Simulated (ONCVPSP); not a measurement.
# Pseudopotential generation for phosphorus: ONCV, LDA (Perdew-Wang 92)

Aim: build the potential from the settings below, then test how well it stands in for the atom: other configurations, scattering, ghost states and the plane-wave cutoff that it needs.

The numbers are computed with ONCVPSP 4.0.1.1 (patched build) (LDA (Perdew-Wang 92), scalar-relativistic, spin-unpolarised reference atom).

**1. The design**

The settings as typed:

* element: phosphorus (P, Z = 15)
* type: optimised norm-conserving Vanderbilt (ONCV)
* frozen core: [He]
* valence charge: 13
* reference configuration: 2s2 2p6 3s1 3p4
* partial waves: 2s+3s: rc 0.75 bohr, ncon 4, nbas 8, qcut 16.5 1/bohr, 2 projectors; 2p+3p: rc 1.00 bohr, ncon 3, nbas 6, qcut 14.1 1/bohr, 2 projectors; d scattering state at 0.12 Ha: rc 0.80 bohr, ncon 3, nbas 8, qcut 11.4 1/bohr, 2 projectors, debl 1.2 Ha
* local potential: polynomial inside 0.75 bohr (lpopt 1, dvloc0 0 Ha)
* core correction: Teter function, fcfact 3.75, rcfact 1.35

**2. Generation**

P.dat

```
# ATOM AND REFERENCE CONFIGURATION
# atsym  z   nc   nv     iexc    psfile
  P 15.00    1    4  -001012      upf
#
#   n    l    f
    1    0    2.00
    2    0    2.00
    2    1    6.00
    3    0    1.00
    3    1    4.00
#
# PSEUDOPOTENTIAL AND OPTIMIZATION
# lmax
    2
#
#   l,   rc,      ep,       ncon, nbas, qcut
    0    0.75    0.00    4    8   16.50
    1    1.00    0.00    3    6   14.10
    2    0.80    0.12    3    8   11.40
#
# LOCAL POTENTIAL
# lloc, lpopt,  rc(5),   dvloc0
    4    1    0.75    0.00
#
# VANDERBILT-KLEINMAN-BYLANDER PROJECTORs
# l, nproj, debl
    0    2    3.90
    1    2    0.70
    2    2    1.20
#
# MODEL CORE CHARGE
# icmod, fcfact, rcfact
    3    3.75    1.35
#
# LOG DERIVATIVE ANALYSIS
# epsh1, epsh2, depsh
   -8.00    5.00    0.04
#
# OUTPUT GRID
# rlmax, drl
    6.00    0.01
#
# TEST CONFIGURATIONS
# ncnf
    4
# nvcnf
#   n    l    f
    4
    2    0    2.00
    2    1    6.00
    3    0    2.00
    3    1    3.00
#
    4
    2    0    2.00
    2    1    6.00
    3    0    2.00
    3    1    2.00
#
    4
    2    0    2.00
    2    1    6.00
    3    0    2.00
    3    1    1.00
#
    4
    2    0    2.00
    2    1    6.00
    3    0    2.00
    3    1    0.00
#
```

The run is started by

```
$ oncvpsp.x < P.dat > P.out
```

The output, P.out (without the consistency checks and plot data):

```text
ONCVPSP  (Optimized Norm-Conservinng Vanderbilt PSeudopotential)
scalar-relativistic version 4.0.1.1, modified

#   n    l    f        energy (Ha)
    1    0    2.00    -7.6349271E+01
    2    0    2.00    -6.4175508E+00
    2    1    6.00    -4.6298207E+00
    3    0    1.00    -5.4106975E-01
    3    1    4.00    -2.2604283E-01

Reference configufation results
  iterations    25
  all-electron total energy (Ha)   -3.40476251D+02

Begin loop to  construct optimized pseudo wave functions
and semi-local pseudopoentials for all angular momenta

Calculating optimized projector #   1

 for l=   0

    Fraction of norm inside rc  0.855781
    Optimizing pswf for qcut=  16.51 a_B^-1,  ecut= 136.29 Ha
    Residual kinetic energy error=  1.47D-06 Ha

    Energy error per electron        Cutoff
         Ha          eV             Ha
         0.01000     0.27211       62.78
         0.00100     0.02721       90.10
         0.00010     0.00272      109.28
         0.00001     0.00027      123.84

Calculating optimized projector #   2

 for l=   0

    Fraction of norm inside rc  0.042322
    Optimizing pswf for qcut=  16.51 a_B^-1,  ecut= 136.29 Ha
    Residual kinetic energy error=  9.68D-07 Ha

    Energy error per electron        Cutoff
         Ha          eV             Ha
         0.01000     0.27211       23.16
         0.00100     0.02721       75.44
         0.00010     0.00272      101.29
         0.00001     0.00027      120.18

Calculating optimized projector #   1

 for l=   1

    Fraction of norm inside rc  0.961868
    Optimizing pswf for qcut=  14.10 a_B^-1,  ecut=  99.40 Ha
    Residual kinetic energy error=  1.07D-05 Ha

    Energy error per electron        Cutoff
         Ha          eV             Ha
         0.01000     0.27211       67.54
         0.00100     0.02721       79.39
         0.00010     0.00272       88.79
         0.00001     0.00027      103.20

Calculating optimized projector #   2

 for l=   1

    Fraction of norm inside rc  0.049584
    Optimizing pswf for qcut=  14.10 a_B^-1,  ecut=  99.40 Ha
    Residual kinetic energy error=  4.48D-06 Ha

    Energy error per electron        Cutoff
         Ha          eV             Ha
         0.01000     0.27211       57.74
         0.00100     0.02721       73.83
         0.00010     0.00272       85.99
         0.00001     0.00027       95.76

   Wellstate for l =  2  n =  3
     eigenvalue =   0.1200
     asymptotic potential =   0.6200
     half-point radius = 10.1098

   Wellstate for l =  2  n =  4
     eigenvalue =   1.3200
     asymptotic potential =   1.8200
     half-point radius =  3.5834

Calculating optimized projector #   1

 for l=   2

    Fraction of norm inside rc  0.004198
    Optimizing pswf for qcut=  11.40 a_B^-1,  ecut=  64.97 Ha
    Residual kinetic energy error=  8.54D-06 Ha

    Energy error per electron        Cutoff
         Ha          eV             Ha
         0.01000     0.27211        9.70
         0.00100     0.02721       27.22
         0.00010     0.00272       46.30
         0.00001     0.00027       63.88

Calculating optimized projector #   2

 for l=   2

    Fraction of norm inside rc  0.034629
    Optimizing pswf for qcut=  11.40 a_B^-1,  ecut=  64.97 Ha
    Residual kinetic energy error=  9.50D-05 Ha

    Energy error per electron        Cutoff
         Ha          eV             Ha
         0.01000     0.27211       28.43
         0.00100     0.02721       47.80
         0.00010     0.00272       64.69
         0.00001     0.00027      185.75

Construct Vanderbilt / Kleinmman-Bylander projectors

B matrix Hermiticity error, ll=   0
   1   2    8.5486E-04

  Orthonormal projector coefficients  1.1131E+01 -1.5859E+00

B matrix Hermiticity error, ll=   1
   1   2    4.2839E-04

  Orthonormal projector coefficients -1.4920E+01 -4.3327E+00

B matrix Hermiticity error, ll=   2
   1   2    4.9372E-06

  Orthonormal projector coefficients -2.9632E+01 -3.3051E+00

Model core correction analysis
  based on d2Exc/dn_idn_j

d2excae - all-electron derivatives

   -8.756566D-02   -8.126340D-02   -6.950517D-03   -4.014802D-03
   -8.126413D-02   -8.891527D-02   -7.115699D-03   -4.901702D-03
   -6.950569D-03   -7.115693D-03   -3.499603D-02   -2.843728D-02
   -4.014918D-03   -4.901844D-03   -2.843890D-02   -2.639093D-02

d2excps - pseudofunction derivatives with no core correction

   -9.006427D-02   -8.577990D-02   -7.701152D-03   -4.783728D-03
   -8.578022D-02   -8.727265D-02   -7.123004D-03   -4.739866D-03
   -7.701475D-03   -7.123000D-03   -3.508243D-02   -2.848239D-02
   -4.783950D-03   -4.740018D-03   -2.848400D-02   -2.638652D-02

rms 2nd derivative error    1.804666E-03

rmatch, rhocmatch    0.1859  111.7573

Teter function model core charge with specified parameters

d2excps - pseudofunction derivatives with core correction

   -8.427020D-02   -8.350006D-02   -7.121488D-03   -4.610341D-03
   -8.349973D-02   -8.608811D-02   -6.899295D-03   -4.651825D-03
   -7.121533D-03   -6.899268D-03   -3.502434D-02   -2.846533D-02
   -4.610495D-03   -4.651966D-03   -2.846695D-02   -2.637995D-02

rms 2nd derivative error    1.365702E-03

Pseudoatom total energy -120.960055

Diagnostic tests using Vanderbilt-Kleinman-Bylander pseudopotentials
  1 or more projectors used as specified by nproj input data

   l    rcore       rmatch      e in        delta e   norm test  slope test

   0   0.7535194   0.7763979  -6.4175508  -0.0000252   1.0002369   1.0002551
   0   0.7535194   0.7763979  -0.5410697   0.0000325   1.0001166   1.0001090

   1   1.0041475   1.0346356  -4.6298207  -0.0000159   1.0001985   1.0001967
   1   1.0041475   1.0346356  -0.2260428   0.0000110   1.0000428   1.0000655

   2   0.8047708   0.8292054   0.1200000  -0.0004503   1.0001612   1.0001612
   2   0.8047708   0.8292054   1.3200000  -0.0004489   1.0001868   1.0001868

 Testing for bound ghosts
   n   l    E NL Schr. Eq   E Basis Diag.   E Cutoff

   1   0       -6.417576       -6.417361    462.86
   2   0       -0.541037        0.087126    462.86

   2   1       -4.629837       -4.629808    154.77
   3   1       -0.226032        0.021648    154.77

 Testing for highly-localized positive-energy ghosts
       l    <radius>/rc     E Basis Diag.   E Cutoff

Test configuration 0

   n   l     f        eae           eps        diff
   1   0  2.0000  -76.34927118
   2   0  2.0000   -6.41755079   -6.41757601   -2.52D-05
   2   1  6.0000   -4.62982067   -4.62983659   -1.59D-05
   3   0  1.0000   -0.54106975   -0.54103723    3.25D-05
   3   1  4.0000   -0.22604283   -0.22603183    1.10D-05

    Total energies and differences
      AE_ref= -3.40476251D+02  AE_tst= -3.40476251D+02  dif=  0.00D+00
      PS_ref= -1.20960055D+02  PS_tst= -1.20960055D+02  dif=  4.26D-13
      PSP excitation error= -4.26D-13

Test configuration 1

   n   l     f        eae           eps        diff
   1   0  2.0000  -76.29386425
   2   0  2.0000   -6.36303011   -6.36114401    1.89D-03
   2   1  6.0000   -4.57593588   -4.57387740    2.06D-03
   3   0  2.0000   -0.51509877   -0.51503405    6.47D-05
   3   1  3.0000   -0.20567720   -0.20564554    3.17D-05

    Total energies and differences
      AE_ref= -3.40476251D+02  AE_tst= -3.40788524D+02  dif= -3.12D-01
      PS_ref= -1.20960055D+02  PS_tst= -1.21272307D+02  dif= -3.12D-01
      PSP excitation error= -2.06D-05

Test configuration 2

   n   l     f        eae           eps        diff
   1   0  2.0000  -76.69251467
   2   0  2.0000   -6.75345393   -6.75118227    2.27D-03
   2   1  6.0000   -4.96718825   -4.96374631    3.44D-03
   3   0  2.0000   -0.85702788   -0.85692166    1.06D-04
   3   1  2.0000   -0.52553780   -0.52541808    1.20D-04

    Total energies and differences
      AE_ref= -3.40476251D+02  AE_tst= -3.40427834D+02  dif=  4.84D-02
      PS_ref= -1.20960055D+02  PS_tst= -1.20911663D+02  dif=  4.84D-02
      PSP excitation error=  2.64D-05

Test configuration 3

   n   l     f        eae           eps        diff
   1   0  2.0000  -77.18409326
   2   0  2.0000   -7.22761437   -7.22479822    2.82D-03
   2   1  6.0000   -5.44299769   -5.43695725    6.04D-03
   3   0  2.0000   -1.24992856   -1.24973873    1.90D-04
   3   1  1.0000   -0.89633635   -0.89601148    3.25D-04

    Total energies and differences
      AE_ref= -3.40476251D+02  AE_tst= -3.39720632D+02  dif=  7.56D-01
      PS_ref= -1.20960055D+02  PS_tst= -1.20204632D+02  dif=  7.55D-01
      PSP excitation error=  1.96D-04

Test configuration 4

   n   l     f        eae           eps        diff
   1   0  2.0000  -77.75925623
   2   0  2.0000   -7.77448493   -7.77092114    3.56D-03
   2   1  6.0000   -5.99247477   -5.98239869    1.01D-02
   3   0  2.0000   -1.68103356   -1.68067757    3.56D-04

    Total energies and differences
      AE_ref= -3.40476251D+02  AE_tst= -3.38622218D+02  dif=  1.85D+00
      PS_ref= -1.20960055D+02  PS_tst= -1.19106667D+02  dif=  1.85D+00
      PSP excitation error=  6.46D-04
```

It took 5.4 s on 1 thread of Neoverse-N1, shared host.

Partial waves on a coarse radial grid (AE all-electron, PS pseudo):

| r (bohr) | 2p AE | 2p PS |
| --- | --- | --- |
| 0.050 | 0.1869 | 0.0525 |
| 0.100 | 0.5262 | 0.2016 |
| 0.150 | 0.8488 | 0.4240 |
| 0.200 | 1.0977 | 0.6861 |
| 0.250 | 1.2624 | 0.9509 |
| 0.300 | 1.3510 | 1.1835 |
| 0.350 | 1.3796 | 1.3583 |
| 0.400 | 1.3624 | 1.4595 |
| 0.450 | 1.3138 | 1.4868 |
| 0.500 | 1.2438 | 1.4474 |
| 0.550 | 1.1612 | 1.3581 |
| 0.600 | 1.0720 | 1.2377 |
| 0.650 | 0.9808 | 1.1040 |
| 0.700 | 0.8906 | 0.9716 |
| 0.750 | 0.8037 | 0.8501 |
| 0.800 | 0.7214 | 0.7437 |
| 0.850 | 0.6447 | 0.6531 |
| 0.900 | 0.5739 | 0.5760 |
| 0.950 | 0.5092 | 0.5094 |
| 1.000 | 0.4506 | 0.4505 |
| 1.050 | 0.3977 | 0.3976 |
| 1.100 | 0.3502 | 0.3501 |
| 1.150 | 0.3078 | 0.3077 |
| 1.200 | 0.2701 | 0.2700 |
| 1.250 | 0.2366 | 0.2365 |
| 1.300 | 0.2070 | 0.2069 |

Densities times 4π (e/bohr³); a dash where the program caps the true core:

| r (bohr) | pseudo valence | true core | model core |
| --- | --- | --- | --- |
| 0.050 | 50.96 | – | 369.4 |
| 0.150 | 92.68 | 315 | 129.9 |
| 0.250 | 128.3 | 18.29 | 12.03 |
| 0.350 | 122.8 | 1.128 | 0.05074 |
| 0.450 | 86.42 | 0.07251 | 0.004422 |
| 0.550 | 48.03 | 0.004866 | 0.0003909 |
| 0.650 | 23.02 | 0.0003305 | 2.092e-05 |
| 0.750 | 10.67 | 2.301e-05 | 4.175e-07 |
| 0.850 | 5.359 | 1.616e-06 | 0 |
| 0.950 | 3.123 | 1e-07 | 0 |
| 1.050 | 2.134 | 0 | 0 |
| 1.150 | 1.669 | 0 | 0 |
| 1.250 | 1.427 | 0 | 0 |

**3. The configuration tests of the same run**

Energies count from the reference configuration 2s2 2p6 3s1 3p4; the error is all-electron less pseudo.

```csv
valence configuration,charge,ΔE all-electron (eV),error AE − PS (meV)
2s2 2p6 3s2 3p3,0,-8.497,-0.6
2s2 2p6 3s2 3p2,+1,1.318,+0.7
2s2 2p6 3s2 3p1,+2,20.561,+5.3
2s2 2p6 3s2 3p0,+3,50.451,+18
```

**4. Logarithmic derivatives**

Taken from the files of the generation run. The phase is arctan(r·R′/R) of the radial function R, unwrapped, with energies in Ha. A pole is an energy at which the radial function vanishes at the test radius. The pseudo phase is shifted by a multiple of π to meet the all-electron one at the reference energy. Levels narrower than the energy grid can be missing from the poles. The last column is the largest difference on the grid between −0.5 and +0.5 Ha.

```tsv
channel	radius (bohr)	reference (Ha)	poles AE	poles PS	window around the reference with phases within 0.05 rad (Ha)	largest difference near zero (rad)
s	0.76	-0.54	-3.47	-3.47	the whole range	0.000
p	1.02	-0.23	-4.09	-4.09	the whole range	0.000
d	0.81	0.12	none	none	the whole range	0.000
```

Phases (rad) along the scan:

| E (Ha) | d AE | d PS | s AE | s PS |
| --- | --- | --- | --- | --- |
| -7.96 | 1.168 | 1.168 | -0.746 | -0.746 |
| -7.24 | 1.146 | 1.146 | -1.021 | -1.021 |
| -6.52 | 1.120 | 1.120 | -1.207 | -1.207 |
| -5.80 | 1.091 | 1.091 | -1.335 | -1.335 |
| -5.08 | 1.056 | 1.056 | -1.429 | -1.429 |
| -4.36 | 1.014 | 1.014 | -1.500 | -1.501 |
| -3.64 | 0.963 | 0.963 | -1.558 | -1.558 |
| -2.92 | 0.900 | 0.900 | -1.607 | -1.607 |
| -2.20 | 0.822 | 0.822 | -1.651 | -1.651 |
| -1.48 | 0.722 | 0.722 | -1.691 | -1.691 |
| -0.76 | 0.592 | 0.592 | -1.729 | -1.729 |
| -0.04 | 0.423 | 0.423 | -1.766 | -1.766 |
| 0.68 | 0.210 | 0.210 | -1.805 | -1.805 |
| 1.40 | -0.043 | -0.043 | -1.845 | -1.845 |
| 2.12 | -0.311 | -0.311 | -1.890 | -1.890 |
| 2.84 | -0.560 | -0.560 | -1.940 | -1.940 |
| 3.56 | -0.767 | -0.767 | -1.998 | -1.998 |
| 4.28 | -0.930 | -0.930 | -2.067 | -2.066 |
| 5.00 | -1.056 | -1.056 | -2.151 | -2.151 |

**5. Convergence and ghost test**

From the same output: the cutoffs (Ha) at which the residual kinetic energy of the hardest occupied pseudo-wave falls to 1 and 0.1 mHa per electron are 90 Ha and 109 Ha.

The program's own ghost test: no bound ghost flagged; no localised positive-energy state flagged.

Cutoff (Ha) at which the first wave of each channel reaches a given error (Ha per electron):

| error | s | p | d |
| --- | --- | --- | --- |
| 1.0e-02 | 62.8 | 67.5 | 9.7 |
| 3.2e-03 | 78.0 | 73.8 | 17.5 |
| 1.0e-03 | 90.1 | 79.4 | 27.2 |
| 3.2e-04 | 100.4 | 84.4 | 37.3 |
| 1.0e-04 | 109.3 | 88.8 | 46.3 |
| 3.2e-05 | 117.0 | 93.6 | 55.1 |
| 1.0e-05 | 123.8 | 103.2 | 63.9 |

**6. What came out**

| quantity | value |
| --- | --- |
| cutoffs for 1 and 0.1 mHa per electron, occupied waves | 90 Ha and 109 Ha |
| bound ghosts | none found |
| GHOST(+) flags | none at low energy |
| largest test error (AE − PS) | +18 meV, for 2s2 2p6 3s2 3p0 |
| largest phase difference near zero energy, channels read | 0.000 rad |
| rms error of d²Exc/dn², without and with the model core | 1.80 and 1.37 mHa |

What this shows: By total energies transferability is good: the largest error is 18 meV on 50.5 eV, for 2s2 2p6 3s2 3p0. It counts as very hard, with 90 Ha needed at the looser tolerance. The program's ghost test flags no bound state. Near zero energy the phases of the channels with partial waves agree within 0.001 rad.
